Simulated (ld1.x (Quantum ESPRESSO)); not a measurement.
# Iridium: generating and testing a PAW potential

Aim: build the potential from the settings below, then test how well it stands in for the atom: other configurations, scattering, ghost states and the plane-wave cutoff that it needs.

Method: ld1.x (Quantum ESPRESSO) 7.5, LDA (PW92), scalar-relativistic.

**1. Starting point**

The settings as typed:

```json
{"element": "iridium (Ir, Z = 77)", "type": "PAW", "frozen core": "[Kr] 4d10", "valence charge": "31", "reference configuration": "4f14 5s2 5p6 5d7 6s2 6p0", "partial waves": "5s (bound): rcut 1.35, rcutus 1.75 bohr; 6s (bound): rcut 1.35, rcutus 1.75 bohr; 5p (bound): rcut 1.50, rcutus 1.85 bohr; 6p (bound, empty): rcut 1.50, rcutus 1.85 bohr; 5d (bound): rcut 1.70, rcutus 1.90 bohr; 5d channel at 0.45 Ry: rcut 1.70, rcutus 1.90 bohr; 4f (bound): rcut 0.65, rcutus 0.85 bohr; 4f channel at -4.2 Ry: rcut 0.65, rcutus 0.85 bohr", "local potential": "all-electron potential smoothed inside 1.60 bohr (lloc = -2)", "core correction": "a·sin(br)/r model core inside 0.40 bohr", "augmentation charge": "BG, radius 0.65 bohr"}
```

The nodes and maxima of the atom's own shells, from an earlier all-electron run, set the scale for the radii.

All-electron outer shells of the reference configuration (LDA (PW92), scalar-relativistic, ld1.x):

| shell | level (eV) | outermost node (bohr) | outermost maximum (bohr) |
| --- | --- | --- | --- |
| 4p | -496.14 | 0.23 | 0.42 |
| 4d | -290.87 | 0.21 | 0.42 |
| 5s | -98.30 | 0.50 | 0.89 |
| 4f | -62.54 | – | 0.39 |
| 5p | -54.92 | 0.54 | 1.01 |
| 5d | -7.36 | 0.59 | 1.31 |
| 6s | -6.58 | 1.17 | 2.38 |
| 6p | -1.35 | 1.39 | 3.43 |

**2. Generating the potential**

File Ir.in:

```
 &input
   title='Ir', zed=77., rel=1, dft='PW', iswitch=3,
   config='[Xe] 4f14 5d7 6s2 6p0',
   nld=4, rlderiv=2.05, eminld=-9.0, emaxld=5.0, deld=0.04
 /
 &inputp
   pseudotype=3, lpaw=.true., tm=.true., lloc=-2, rcloc=1.60,
   nlcc=.true., rcore=0.40,
   which_augfun='BG', rmatch_augfun=0.65,
   file_pseudopw='Ir.UPF', file_wfcaegen='ae.wfc', file_wfcncgen='nc.wfc', file_beta='beta', file_chi='chi', file_wfcusgen='us.wfc'
 /
8
5S  1  0   2.00   0.00  1.35  1.75  0.0
6S  2  0   2.00   0.00  1.35  1.75  0.0
5P  2  1   6.00   0.00  1.50  1.85  0.0
6P  3  1   0.00   0.00  1.50  1.85  0.0
5D  3  2   7.00   0.00  1.70  1.90  0.0
5D  3  2   0.00   0.45  1.70  1.90  0.0
4F  4  3  14.00   0.00  0.65  0.85  0.0
4F  4  3   0.00  -4.20  0.65  0.85  0.0
 &test
   configts(1)='4f14 5s2 5p6 5d7 6s2 6p0'
 /
```

Command:

```console
$ ld1.x < Ir.in > Ir.out
```

Output in Ir.out (without the banner and most projector matrices):

```text
     Program LD1 v.7.5
     --------------------------- All-electron run ----------------------------

     Ir
     scalar relativistic calculation

     atomic number is 77.00
     dft =PW   lsd =0 sic =0 latt =0  beta=0.20 tr2=1.0E-14
     Exchange-correlation= PW
                           (   1   4   0   0   0   0   0)
     mesh =1277 r(mesh) = 100.10249 a.u. xmin = -7.00 dx = 0.01250
     1 Ry =  13.60569312 eV, c = 137.03599908

     n l     nl                  e(Ry)          e(Ha)          e(eV)
     1 0     1S 1( 2.00)     -5591.5124     -2795.7562    -76076.4021
     2 0     2S 1( 2.00)      -978.2355      -489.1177    -13309.5718
     2 1     2P 1( 6.00)      -850.1016      -425.0508    -11566.2216
     3 0     3S 1( 2.00)      -228.7718      -114.3859     -3112.5995
     3 1     3P 1( 6.00)      -191.3141       -95.6570     -2602.9609
     4 0     4S 1( 2.00)       -48.7543       -24.3771      -663.3359
     4 1     4P 1( 6.00)       -36.4659       -18.2330      -496.1443
     3 2     3D 1(10.00)      -150.0329       -75.0164     -2041.3010
     5 0     5S 1( 2.00)        -7.2248        -3.6124       -98.2977
     5 1     5P 1( 6.00)        -4.0369        -2.0184       -54.9245
     4 2     4D 1(10.00)       -21.3783       -10.6892      -290.8667
     4 3     4F 1(14.00)        -4.5965        -2.2983       -62.5389
     5 2     5D 1( 7.00)        -0.5406        -0.2703        -7.3556
     6 0     6S 1( 2.00)        -0.4839        -0.2420        -6.5842
     6 1     6P 1( 0.00)        -0.0989        -0.0495        -1.3462

     final scf error:  6.0E-15 reached in  28 iterations

     Etot =  -35634.989436 Ry,  -17817.494718 Ha, -484838.730706 eV

     Ekin =   39618.091542 Ry,   19809.045771 Ha,  539031.595643 eV
     Encl =  -88452.404794 Ry,  -44226.202397 Ha,-1203456.275621 eV
     Eh   =   13871.341209 Ry,    6935.670605 Ha,  188729.211698 eV
     Exc  =    -672.017393 Ry,    -336.008697 Ha,   -9143.262425 eV

     normalization and overlap integrals

     s(1S/1S) =  1.000000  <r> =   0.0174  <r2> =    0.0004  r(max) =   0.0108
     s(2S/2S) =  1.000000  <r> =   0.0736  <r2> =    0.0064  r(max) =   0.0620
     s(2P/2P) =  1.000000  <r> =   0.0663  <r2> =    0.0054  r(max) =   0.0514
     s(3S/3S) =  1.000000  <r> =   0.1906  <r2> =    0.0415  r(max) =   0.1749
     s(3P/3P) =  1.000000  <r> =   0.1914  <r2> =    0.0425  r(max) =   0.1749
     s(4S/4S) =  1.000000  <r> =   0.4236  <r2> =    0.2025  r(max) =   0.3990
     s(4P/4P) =  1.000000  <r> =   0.4508  <r2> =    0.2311  r(max) =   0.4195
     s(3D/3D) =  1.000000  <r> =   0.1733  <r2> =    0.0352  r(max) =   0.1414
     s(5S/5S) =  1.000000  <r> =   0.9766  <r2> =    1.0710  r(max) =   0.8880
     s(5P/5P) =  1.000000  <r> =   1.1329  <r2> =    1.4540  r(max) =   1.0062
     s(4D/4D) =  1.000000  <r> =   0.4787  <r2> =    0.2651  r(max) =   0.4247
     s(4F/4F) =  1.000000  <r> =   0.5352  <r2> =    0.3510  r(max) =   0.3940
     s(5D/5D) =  1.000000  <r> =   1.7208  <r2> =    3.5710  r(max) =   1.3083
     s(6S/6S) =  1.000000  <r> =   2.8821  <r2> =    9.5138  r(max) =   2.3838
     s(6P/6P) =  1.000000  <r> =   4.4705  <r2> =   23.6944  r(max) =   3.4253

     ------------------------ End of All-electron run ------------------------

     --------------------- Generating PAW atomic setup --------------------

      Generating local potential from pseudized AE potential:
      Matching radius rcloc =   1.6000
      Enforcing V''(0)=0 (lloc=-2)

      Local pseudo, rcloc= 1.618 Estimated cut-off energy=    12.34 Ry

      Computing core charge for nlcc:

       r > 0.40 : true rho core
       r < 0.40 : rho core = a sin(br)/r    a= 149.40  b=   5.10

      Integrated core pseudo-charge :  22.24
      Wfc-us  5S rcutus= 1.744  Estimated cut-off energy=    18.78 Ry
      Wfc-us  6S rcutus= 1.744  Estimated cut-off energy=    38.13 Ry
      Wfc-us  5P rcutus= 1.833  Estimated cut-off energy=    25.66 Ry
      Wfc-us  6P rcutus= 1.833  Estimated cut-off energy=    47.47 Ry
      Wfc-us  5D rcutus= 1.880  Estimated cut-off energy=    32.68 Ry
      Wfc-us  5D rcutus= 1.880  Estimated cut-off energy=    37.70 Ry
      Wfc-us  4F rcutus= 0.845  Estimated cut-off energy=   224.91 Ry
      Wfc-us  4F rcutus= 0.845  Estimated cut-off energy=   228.86 Ry

     Required augmentation: BG   radius:    0.650000
     Message from routine us2paw:
     WARNING: using Bloechl style augmentation functions is not a good idea, as analytical overlap are not implemented in pwscf: use BESSEL or GAUSS instead.
     Message from routine us2paw:
     WARNING: using Bloechl style augmentation functions is not a good idea, as analytical overlap are not implemented in pwscf: use BESSEL or GAUSS instead.
     Message from routine us2paw:
     WARNING: using Bloechl style augmentation functions is not a good idea, as analytical overlap are not implemented in pwscf: use BESSEL or GAUSS instead.
     Message from routine us2paw:
     WARNING: using Bloechl style augmentation functions is not a good idea, as analytical overlap are not implemented in pwscf: use BESSEL or GAUSS instead.
     [... 1 repeated line left out ...]
     WARNING: using Bloechl style augmentation functions is not a good idea, as analytical overlap are not implemented in pwscf: use BESSEL or GAUSS instead.
     [... 1 repeated line left out ...]
     WARNING: using Bloechl style augmentation functions is not a good idea, as analytical overlap are not implemented in pwscf: use BESSEL or GAUSS instead.
     [... 1 repeated line left out ...]
     WARNING: using Bloechl style augmentation functions is not a good idea, as analytical overlap are not implemented in pwscf: use BESSEL or GAUSS instead.
     [... 1 repeated line left out ...]
     WARNING: using Bloechl style augmentation functions is not a good idea, as analytical overlap are not implemented in pwscf: use BESSEL or GAUSS instead.
     [... 1 repeated line left out ...]
     WARNING: using Bloechl style augmentation functions is not a good idea, as analytical overlap are not implemented in pwscf: use BESSEL or GAUSS instead.
     [... 1 repeated line left out ...]
     WARNING: using Bloechl style augmentation functions is not a good idea, as analytical overlap are not implemented in pwscf: use BESSEL or GAUSS instead.
     [... 1 repeated line left out ...]
     WARNING: using Bloechl style augmentation functions is not a good idea, as analytical overlap are not implemented in pwscf: use BESSEL or GAUSS instead.
     [... 1 repeated line left out ...]
     WARNING: using Bloechl style augmentation functions is not a good idea, as analytical overlap are not implemented in pwscf: use BESSEL or GAUSS instead.
     [... 1 repeated line left out ...]
     WARNING: using Bloechl style augmentation functions is not a good idea, as analytical overlap are not implemented in pwscf: use BESSEL or GAUSS instead.
     [... 1 repeated line left out ...]
     WARNING: using Bloechl style augmentation functions is not a good idea, as analytical overlap are not implemented in pwscf: use BESSEL or GAUSS instead.
     [... 1 repeated line left out ...]
     WARNING: using Bloechl style augmentation functions is not a good idea, as analytical overlap are not implemented in pwscf: use BESSEL or GAUSS instead.
     [... 1 repeated line left out ...]
     WARNING: using Bloechl style augmentation functions is not a good idea, as analytical overlap are not implemented in pwscf: use BESSEL or GAUSS instead.
     [... 1 repeated line left out ...]
     WARNING: using Bloechl style augmentation functions is not a good idea, as analytical overlap are not implemented in pwscf: use BESSEL or GAUSS instead.
     [... 1 repeated line left out ...]
     WARNING: using Bloechl style augmentation functions is not a good idea, as analytical overlap are not implemented in pwscf: use BESSEL or GAUSS instead.
     [... 1 repeated line left out ...]
     WARNING: using Bloechl style augmentation functions is not a good idea, as analytical overlap are not implemented in pwscf: use BESSEL or GAUSS instead.
     [... 1 repeated line left out ...]
     WARNING: using Bloechl style augmentation functions is not a good idea, as analytical overlap are not implemented in pwscf: use BESSEL or GAUSS instead.
     [... 1 repeated line left out ...]
     WARNING: using Bloechl style augmentation functions is not a good idea, as analytical overlap are not implemented in pwscf: use BESSEL or GAUSS instead.
     [... 1 repeated line left out ...]
     WARNING: using Bloechl style augmentation functions is not a good idea, as analytical overlap are not implemented in pwscf: use BESSEL or GAUSS instead.
     [... 1 repeated line left out ...]
     WARNING: using Bloechl style augmentation functions is not a good idea, as analytical overlap are not implemented in pwscf: use BESSEL or GAUSS instead.
     [... 1 repeated line left out ...]
     WARNING: using Bloechl style augmentation functions is not a good idea, as analytical overlap are not implemented in pwscf: use BESSEL or GAUSS instead.
     [... 1 repeated line left out ...]
     WARNING: using Bloechl style augmentation functions is not a good idea, as analytical overlap are not implemented in pwscf: use BESSEL or GAUSS instead.
     [... 1 repeated line left out ...]
     WARNING: using Bloechl style augmentation functions is not a good idea, as analytical overlap are not implemented in pwscf: use BESSEL or GAUSS instead.
     [... 1 repeated line left out ...]
     WARNING: using Bloechl style augmentation functions is not a good idea, as analytical overlap are not implemented in pwscf: use BESSEL or GAUSS instead.
     [... 1 repeated line left out ...]
     WARNING: using Bloechl style augmentation functions is not a good idea, as analytical overlap are not implemented in pwscf: use BESSEL or GAUSS instead.
     Gaussians generated with zeta:    76.562500

     Estimated PAW energy =-1556.424281 Ryd

     The PAW screened D coefficients
     0.48265     2.10281     0.00000     0.00000     0.00000     0.00000
     0.00000     0.00000
     2.10281     0.83770     0.00000     0.00000     0.00000     0.00000
     0.00000     0.00000
     0.00000     0.00000    -1.82615     0.05943     0.00000     0.00000
     0.00000     0.00000
     0.00000     0.00000     0.05943    -0.22769     0.00000     0.00000
     0.00000     0.00000
     0.00000     0.00000     0.00000     0.00000    -0.56854    -0.37897
     0.00000     0.00000
     0.00000     0.00000     0.00000     0.00000    -0.37897    -0.24781
     0.00000     0.00000
     0.00000     0.00000     0.00000     0.00000     0.00000     0.00000
   -19.32150   -10.09346
     0.00000     0.00000     0.00000     0.00000     0.00000     0.00000
   -10.09346    -5.28266

     The PAW descreened D coefficients (US)
   -24.81048   -29.93933     0.00000     0.00000     0.00000     0.00000
     0.00000     0.00000
   -29.93933   -22.63205     0.00000     0.00000     0.00000     0.00000
     0.00000     0.00000
     0.00000     0.00000     7.09147   -12.30473     0.00000     0.00000
     0.00000     0.00000
     0.00000     0.00000   -12.30473    -8.89281     0.00000     0.00000
     0.00000     0.00000
     0.00000     0.00000     0.00000     0.00000     4.37871     3.40484
     0.00000     0.00000
     0.00000     0.00000     0.00000     0.00000     3.40484     2.60214
     0.00000     0.00000
     0.00000     0.00000     0.00000     0.00000     0.00000     0.00000
    16.33215     9.11415
     0.00000     0.00000     0.00000     0.00000     0.00000     0.00000
     9.11415     5.06543

     ------------------- End of pseudopotential generation -------------------

     [... the all-electron block is printed once more ...]


     Computing logarithmic derivative in   2.03901
     Computing logarithmic derivative in   2.03901
     Computing the partial wave expansion
     R is outside the sphere for l=    0 j= 0.00
     R is outside the sphere for l=    0 j= 0.00
     R is outside the sphere for l=    1 j= 0.00
     R is outside the sphere for l=    1 j= 0.00
     R is outside the sphere for l=    2 j= 0.00
     R is outside the sphere for l=    2 j= 0.00
     R is outside the sphere for l=    3 j= 0.00
     R is outside the sphere for l=    3 j= 0.00

     ---------------------- Testing the pseudopotential ----------------------

     Ir
     scalar relativistic calculation

     atomic number is 77.00   valence charge is 31.00
     dft = SLA  PW   NOGX NOGC   lsd =0 sic =0 latt =0  beta=0.20 tr2=1.0E-14
     mesh =1277 r(mesh) = 100.10249 xmin = -7.00 dx = 0.01250

     n l     nl             e AE (Ry)        e PS (Ry)    De AE-PS (Ry)
     4 3     4F   1(14.00)       -4.59652       -4.59667        0.00015
     1 0     5S   1( 2.00)       -7.22475       -7.22470       -0.00005
     2 1     5P   1( 6.00)       -4.03688       -4.03690        0.00002
     3 2     5D   1( 7.00)       -0.54062       -0.54064        0.00001
     2 0     6S   1( 2.00)       -0.48393       -0.48388       -0.00005
     3 1     6P   1( 0.00)       -0.09895       -0.09893       -0.00002

     eps = 6.0E-15  iter = 15

     Etot =  -35634.989436 Ry,  -17817.494718 Ha, -484838.730706 eV
     Etotps = -1556.424301 Ry,    -778.212151 Ha,  -21176.231415 eV

     Ekin =    1620.618614 Ry,     810.309307 Ha,   22049.639528 eV
     Encl =   -3401.359307 Ry,   -1700.679654 Ha,  -46277.850932 eV
     Ehrt =     896.333504 Ry,     448.166752 Ha,   12195.238589 eV
     Ecxc =    -672.017112 Ry,    -336.008556 Ha,   -9143.258600 eV
     (Ecc =     -93.781484 Ry,     -46.890742 Ha,   -1275.962086 eV)

     ---------------------- End of pseudopotential test ----------------------
```

It took 3.9 s on 1 thread of Neoverse-V1, shared host. (Generation and the later configuration tests together.)

All-electron and pseudo partial waves u(r) = r·R(r), from the program's wave files:

| r (bohr) | 4f AE | 4f PS | 5d AE | 5d PS |
| --- | --- | --- | --- | --- |
| 0.095 | 0.1889 | 0.0041 | 0.2530 | 0.0013 |
| 0.190 | 0.7852 | 0.0568 | 0.0409 | 0.0100 |
| 0.285 | 1.2415 | 0.2283 | -0.2988 | 0.0326 |
| 0.380 | 1.3948 | 0.5192 | -0.3858 | 0.0734 |
| 0.475 | 1.3431 | 0.8230 | -0.2607 | 0.1339 |
| 0.570 | 1.1970 | 0.9986 | -0.0419 | 0.2130 |
| 0.665 | 1.0222 | 0.9867 | 0.1897 | 0.3065 |
| 0.760 | 0.8510 | 0.8508 | 0.3941 | 0.4084 |
| 0.855 | 0.6972 | 0.6972 | 0.5566 | 0.5112 |
| 0.950 | 0.5653 | 0.5653 | 0.6756 | 0.6071 |
| 1.045 | 0.4552 | 0.4552 | 0.7558 | 0.6895 |
| 1.140 | 0.3649 | 0.3649 | 0.8038 | 0.7529 |
| 1.235 | 0.2918 | 0.2918 | 0.8264 | 0.7947 |
| 1.330 | 0.2329 | 0.2329 | 0.8299 | 0.8147 |
| 1.425 | 0.1857 | 0.1857 | 0.8191 | 0.8149 |
| 1.520 | 0.1480 | 0.1480 | 0.7983 | 0.7992 |
| 1.615 | 0.1181 | 0.1181 | 0.7706 | 0.7724 |
| 1.710 | 0.0942 | 0.0942 | 0.7384 | 0.7394 |
| 1.805 | 0.0752 | 0.0752 | 0.7036 | 0.7037 |
| 1.900 | 0.0600 | 0.0600 | 0.6674 | 0.6674 |
| 1.995 | 0.0480 | 0.0480 | 0.6309 | 0.6309 |
| 2.090 | 0.0384 | 0.0384 | 0.5947 | 0.5947 |
| 2.185 | 0.0307 | 0.0307 | 0.5593 | 0.5593 |
| 2.280 | 0.0246 | 0.0246 | 0.5251 | 0.5251 |
| 2.375 | 0.0198 | 0.0198 | 0.4923 | 0.4923 |
| 2.470 | 0.0159 | 0.0159 | 0.4609 | 0.4609 |

[end of part 1 of 2]
